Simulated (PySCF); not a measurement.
# M06-L/cc-pVDZ run of Si2H5ClO (SMILES O[SiH]([SiH3])Cl)

Aim: the energy change on altering one bond length of Si2H5ClO at M06-L/cc-pVDZ, from 2 runs. Input form: a Python script.

The calculation is run with PySCF 2.14.0.

2 further runs of the same task are left out: 2 set aside as unsound or not needed.

## 1. The molecule

The species is Si2H5ClO (9 atoms), meant as a singlet with charge 0. As SMILES, `O[SiH]([SiH3])Cl`. The shape is that of a PBE0-D4/def2-TZVP optimisation. This is one conformer, not always the lowest.

Bond lengths: O1–Si2 1.639 Å, Si2–Si3 2.335 Å, Si2–Cl4 2.068 Å, O1–H5 0.959 Å, Si2–H6 1.486 Å, Si3–H7 1.487 Å, Si3–H8 1.485 Å, Si3–H9 1.487 Å. Some angles: O1–Si2–Si3 107.4°, O1–Si2–Cl4 110.6°, Si3–Si2–Cl4 108.6°, O1–Si2–H6 111.0°, Si3–Si2–H6 114.5°, Cl4–Si2–H6 104.7°, Si2–O1–H5 118.4°, Si2–Si3–H7 110.4°, Si2–Si3–H8 109.5°, Si2–Si3–H9 108.6°.

## 2. A single-point energy at M06-L/cc-pVDZ

The input, geometry.xyz:

```xyz
9

O      0.516900     0.942100    -1.606400
Si    -0.265600     0.799800    -0.173200
Si     0.351900    -1.250200     0.759300
Cl    -2.313400     0.805800    -0.459000
H      0.374000     1.735000    -2.126800
H     -0.002900     1.975800     0.697100
H      1.819900    -1.291800     0.992500
H     -0.039700    -2.350400    -0.158700
H     -0.352700    -1.412300     2.058200
```

The input, input.py:

```python
from pyscf import gto, dft

mol = gto.M(
    atom='geometry.xyz',
    basis='cc-pvdz',
    verbose=3,
    max_memory=1860,
    spin=0,
)

mf = dft.RKS(mol)
mf.xc = 'm06-l'
mf.grids.level = 5
mf.conv_tol = 1e-10
mf.kernel()
if not mf.converged:
    mf = mf.newton().run(mf.mo_coeff, mf.mo_occ)

e_tot = mf.e_tot
print('E = %.10f Eh' % e_tot)
```

The run is started by

```
$ OMP_NUM_THREADS=1 python input.py
```

Standard output:

```text
converged SCF energy = -1117.48843892627
E = -1117.4884389263 Eh
```

It took 31 s on 1 thread of Intel Xeon 6975P-C (Granite Rapids), shared host; peak memory 0.49 GiB.

## 3. The distorted shape, same level

The input, geometry.xyz:

```xyz
9
ClH5OSi2
O      0.728263     0.990726    -1.996039
Si    -0.054237     0.848426    -0.562839
Si     0.563263    -1.201574     0.369661
Cl    -2.102037     0.854426    -0.848639
H      0.585363     1.783626    -2.516439
H      0.208463     2.024426     0.307461
H      2.031263    -1.243174     0.602861
H      0.171663    -2.301774    -0.548339
H     -0.352700    -1.412300     2.058200
```

The input, run.py:

```python
from pyscf import gto, dft

mol = gto.M(
    atom='geometry.xyz',
    verbose=3,
    basis='cc-pvdz',
    spin=0,
    max_memory=1860,
)

mf = dft.RKS(mol)
mf.xc = 'm06-l'
mf.grids.level = 5
mf.conv_tol = 1e-10
mf.kernel()
if not mf.converged:
    mf = mf.newton().run(mf.mo_coeff, mf.mo_occ)

energy = mf.e_tot
print(f'total energy: {energy:.8f} hartree')
```

The run is started by

```
$ OMP_NUM_THREADS=1 python run.py
```

Standard output:

```text
converged SCF energy = -1117.45208420509
total energy: -1117.45208421 hartree
```

Run time: 27 s. Hardware: 1 thread of Intel Xeon 6975P-C (Granite Rapids), shared host; peak memory 0.49 GiB.

## 4. Results

At M06-L/cc-pVDZ:

| quantity | value |
| --- | --- |
| first shape: total energy | -1117.48844 Eh |
| first shape: dipole moment | 1.49 D |
| first shape: HOMO energy | -7.12 eV |
| first shape: LUMO energy | -0.43 eV |
| first shape: HOMO–LUMO gap | 6.69 eV |
| distorted shape: total energy | -1117.45208 Eh |
| distorted shape: dipole moment | 1.93 D |
| distorted shape: HOMO energy | -7.22 eV |
| distorted shape: LUMO energy | -1.36 eV |
| distorted shape: HOMO–LUMO gap | 5.85 eV |
| energy change with the Si3–H9 bond stretched from 1.487 to 1.933 Å | 0.989 eV |

What this shows: With the Si3–H9 bond stretched from 1.487 to 1.933 Å the energy rises by 0.99 eV (22.8 kcal/mol). The first shape isn't relaxed at this level, so the change isn't measured from a minimum.
